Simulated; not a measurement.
# GeH3S: vertical and adiabatic energies of changing the electron count, by script

A script is to give vertical and adiabatic energies of changing the electron count; the system is GeH3S.

All numbers are computed with an electronic-structure code through its Python package. Level of theory: r2SCAN/def2-SVP.

### Step 1. The system

Bond lengths: S1–Ge2 2.289 Å, S1–H3 1.428 Å, Ge2–H4 1.498 Å, Ge2–H5 1.556 Å. Angles: S1–Ge2–H4 108.4°, S1–Ge2–H5 109.1°, H4–Ge2–H5 107.9°, Ge2–S1–H3 88.1°.

No structure file is read: the coordinates are typed or built in the script.

### Step 2. The code

File geh3s.py:

```python
from dataclasses import dataclass
import itertools
import warnings

import dft as az
from ase.data import atomic_numbers, covalent_radii
import numpy as np


@dataclass
class RunConfig:
    basis: str = "def2-SVP"
    functional: str = "r2scan"
    net_charge: int = 1


opts = RunConfig()


def main() -> None:
    warnings.simplefilter("ignore", az.DeckWarning)

    molecule = (
        az.Crystal.molecule()
        .atom("S", [1.2217, -0.903, 0.557])
        .atom("Ge", [-0.3722, 0.6481, 0.0166])
        .atom("H", [0.1701, -1.752, 1.0182])
        .atom("H", [-1.2884, 0.0486, -1.0053])
        .atom("H", [0.3187, 1.8845, -0.6279])
    )

    base = molecule.calculation()
    base = base.basis(gaussian=opts.basis).functional(opts.functional)
    base = base.spin("collinear", total=1)
    symbols = [site.symbol for site in molecule.cartesian_sites]
    start = np.array([site.position_ang for site in molecule.cartesian_sites], dtype=float)
    rep = base.relax(force_tolerance=0.01).run(threads=1, backend="cpu").report
    end = np.array(rep["positions_ang"])

    minimum = az.Crystal.molecule()
    for symbol, place in zip(symbols, end):
        minimum = minimum.atom(symbol, place.tolist())
    ion = minimum.calculation().basis(gaussian=opts.basis).functional(opts.functional).charge(opts.net_charge)
    vertical = ion.run(threads=1, backend="cpu").report
    settled = ion.relax(force_tolerance=0.01, max_steps=80).run(threads=1, backend="cpu").report
    print(f"vertical ionisation energy   {vertical['free_energy_ev'] - rep['free_energy_ev']:.3f} eV")
    print(f"adiabatic, no zero point     {settled['free_energy_ev'] - rep['free_energy_ev']:.3f} eV")
    print(f"relaxation energy of the ion {vertical['free_energy_ev'] - settled['free_energy_ev']:.3f} eV")
    ionised = np.array(settled["positions_ang"])
    radius = [covalent_radii[atomic_numbers[s]] for s in symbols]
    span = lambda where, i, j: np.linalg.norm(where[i] - where[j])
    bonded = [(i, j) for i, j in itertools.combinations(range(len(symbols)), 2) if min(span(end, i, j), span(ionised, i, j)) < 1.2 * (radius[i] + radius[j])]
    print("pair        before    after (A)")
    for i, j in bonded:
        print(f"{symbols[i]}{i}-{symbols[j]}{j}".ljust(10), f"{span(end, i, j):8.4f} {span(ionised, i, j):8.4f}")


if __name__ == "__main__":
    main()
```

### Step 3. The calls as engine input

The engine receives this input (first run):

```yaml
crystal:
  periodic: [false, false, false]
  atoms:
    - { symbol: S, position_ang: [1.2217, -0.903, 0.557] }
    - { symbol: Ge, position_ang: [-0.3722, 0.6481, 0.0166] }
    - { symbol: H, position_ang: [0.1701, -1.752, 1.0182] }
    - { symbol: H, position_ang: [-1.2884, 0.0486, -1.0053] }
    - { symbol: H, position_ang: [0.3187, 1.8845, -0.6279] }
basis:
  gaussian:
    orbitals: def2-SVP
hamiltonian:
  xc: r2scan
magnetization:
  spin_polarized: true
  initial_magnetization: 1.0
relax:
  f_tol: 0.01
```

### Step 4. Launch

On the command line:

```
$ python geh3s.py
```

Output:

```text
vertical ionisation energy   8.341 eV
adiabatic, no zero point     7.451 eV
relaxation energy of the ion 0.890 eV
pair        before    after (A)
S0-Ge1       2.2339   2.1175
S0-H2        1.3518   1.3602
Ge1-H3       1.5518   1.5208
Ge1-H4       1.5456   1.5182
```

It took 68 s on 1 thread of Intel Xeon Platinum 8259CL at 2.50GHz (Skylake/Cascade Lake), shared host; peak memory 0.24 GiB.

### Step 5. Inputs of later runs

The engine's inputs for the other runs:

Run 2, against run 1:

```diff
@@ -4,5 +4,5 @@
-    - { symbol: S, position_ang: [1.2217, -0.903, 0.557] }
-    - { symbol: Ge, position_ang: [-0.3722, 0.6481, 0.0166] }
-    - { symbol: H, position_ang: [0.1701, -1.752, 1.0182] }
-    - { symbol: H, position_ang: [-1.2884, 0.0486, -1.0053] }
-    - { symbol: H, position_ang: [0.3187, 1.8845, -0.6279] }
+    - { symbol: S, position_ang: [1.1445150246266371, -0.8045166348568047, 0.6548421903788697] }
+    - { symbol: Ge, position_ang: [-0.39988639744767107, 0.685705420699172, 0.034835951950382665] }
+    - { symbol: H, position_ang: [0.24981595772746557, -1.7866312627785896, 0.9045529332658293] }
+    - { symbol: H, position_ang: [-1.363253944321956, 0.026682020910995318, -0.9878215105539129] }
+    - { symbol: H, position_ang: [0.41870935941552423, 1.8049604560252273, -0.6478095650411687] }
@@ -14,5 +14 @@
-magnetization:
-  spin_polarized: true
-  initial_magnetization: 1.0
-relax:
-  f_tol: 0.01
+total_charge: 1.0
```

Run 3, against run 1:

```diff
@@ -4,5 +4,5 @@
-    - { symbol: S, position_ang: [1.2217, -0.903, 0.557] }
-    - { symbol: Ge, position_ang: [-0.3722, 0.6481, 0.0166] }
-    - { symbol: H, position_ang: [0.1701, -1.752, 1.0182] }
-    - { symbol: H, position_ang: [-1.2884, 0.0486, -1.0053] }
-    - { symbol: H, position_ang: [0.3187, 1.8845, -0.6279] }
+    - { symbol: S, position_ang: [1.1445150246266371, -0.8045166348568047, 0.6548421903788697] }
+    - { symbol: Ge, position_ang: [-0.39988639744767107, 0.685705420699172, 0.034835951950382665] }
+    - { symbol: H, position_ang: [0.24981595772746557, -1.7866312627785896, 0.9045529332658293] }
+    - { symbol: H, position_ang: [-1.363253944321956, 0.026682020910995318, -0.9878215105539129] }
+    - { symbol: H, position_ang: [0.41870935941552423, 1.8049604560252273, -0.6478095650411687] }
@@ -14,3 +14 @@
-magnetization:
-  spin_polarized: true
-  initial_magnetization: 1.0
+total_charge: 1.0
@@ -18,0 +17 @@
+  max_steps: 80
```

### Step 6. The runs side by side

One row for each of the 3 runs:

```
run   kind of run            system  unpaired or total moment  energy (eV)  <S²>  SCF cycles in all  CPU time (s)
  1    relaxation             GeH3S                         1  -67390.5674  0.75                 88            44
  2  single point  GeH3S, charge +1                   not set  -67382.2269  0.00                 17           2.3
  3    relaxation  GeH3S, charge +1                   not set  -67383.1166  0.00                 72            21
```

Totals carry meaning only in balanced differences at one level of theory.

### Step 7. The relaxation of run 1, step by step

Step by step:

| step | energy from step 1 (eV) | largest force component (eV/Å) |
| --- | --- | --- |
| 1 | 0.0000 | 1.7510 |
| 2 | -0.1213 | 0.5621 |
| 3 | -0.1383 | 0.1281 |
| 4 | -0.1439 | 0.0460 |
| 5 | -0.1447 | 0.0319 |
| 6 | -0.1456 | 0.0191 |
| 7 | -0.1453 | 0.0373 |
| 8 | -0.1459 | 0.0182 |
| 9 | -0.1459 | 0.0036 |

Step 1 is the start. Step 7 was tried and not accepted.

Before: Bond lengths: S1–Ge2 2.289 Å, S1–H3 1.428 Å, Ge2–H4 1.498 Å, Ge2–H5 1.556 Å. Angles: S1–Ge2–H4 108.4°, S1–Ge2–H5 109.1°, H4–Ge2–H5 107.9°, Ge2–S1–H3 88.1°.

After: Bond lengths: S1–Ge2 2.234 Å, S1–H3 1.352 Å, Ge2–H4 1.552 Å, Ge2–H5 1.546 Å. Angles: S1–Ge2–H4 109.2°, S1–Ge2–H5 103.9°, H4–Ge2–H5 110.2°, Ge2–S1–H3 94.5°.

### Step 8. The relaxation of run 3, step by step

The steps of the relaxation:

| step | energy from step 1 (eV) | largest force component (eV/Å) |
| --- | --- | --- |
| 1 | 0.0000 | 1.9761 |
| 2 | -0.5952 | 1.2359 |
| 3 | -0.8451 | 0.6822 |
| 4 | -0.8825 | 0.2596 |
| 5 | -0.8868 | 0.2756 |
| 6 | -0.8893 | 0.0376 |
| 7 | -0.8897 | 0.0131 |
| 8 | -0.8897 | 0.0010 |

Step 1 is the start.

Before: Bond lengths: S1–Ge2 2.234 Å, S1–H3 1.352 Å, Ge2–H4 1.552 Å, Ge2–H5 1.546 Å. Angles: S1–Ge2–H4 109.2°, S1–Ge2–H5 103.9°, H4–Ge2–H5 110.2°, Ge2–S1–H3 94.5°.

After: Bond lengths: S1–Ge2 2.118 Å, S1–H3 1.360 Å, Ge2–H4 1.521 Å, Ge2–H5 1.518 Å. Angles: S1–Ge2–H4 120.0°, S1–Ge2–H5 114.9°, H4–Ge2–H5 125.0°, Ge2–S1–H3 95.0°.

### Step 9. Summary of results

| quantity | value |
| --- | --- |
| vertical ionisation energy | 8.341 eV |
| adiabatic ionisation energy, no zero point | 7.451 eV |
| runs compared | 3 |

**Reading.** The ionisation energy is a difference of two total energies at the neutral geometry; letting the ion relax lowers it by 0.89 eV. Run 1: The relaxation took 7 moves; the largest shift is 0.159 Å, of atom 1 (S). Run 3: After 7 moves the largest shift is 0.447 Å, of atom 2 (Ge). What to keep in mind:
- The energies are electronic: no zero-point or thermal terms, and the basis set is short of its limit. The product may relax into another structure.
- The species is open-shell (spin multiplicity 2).
- The spin of the ions was assumed; an unrestricted or higher-spin state can lie lower by tenths of an eV.
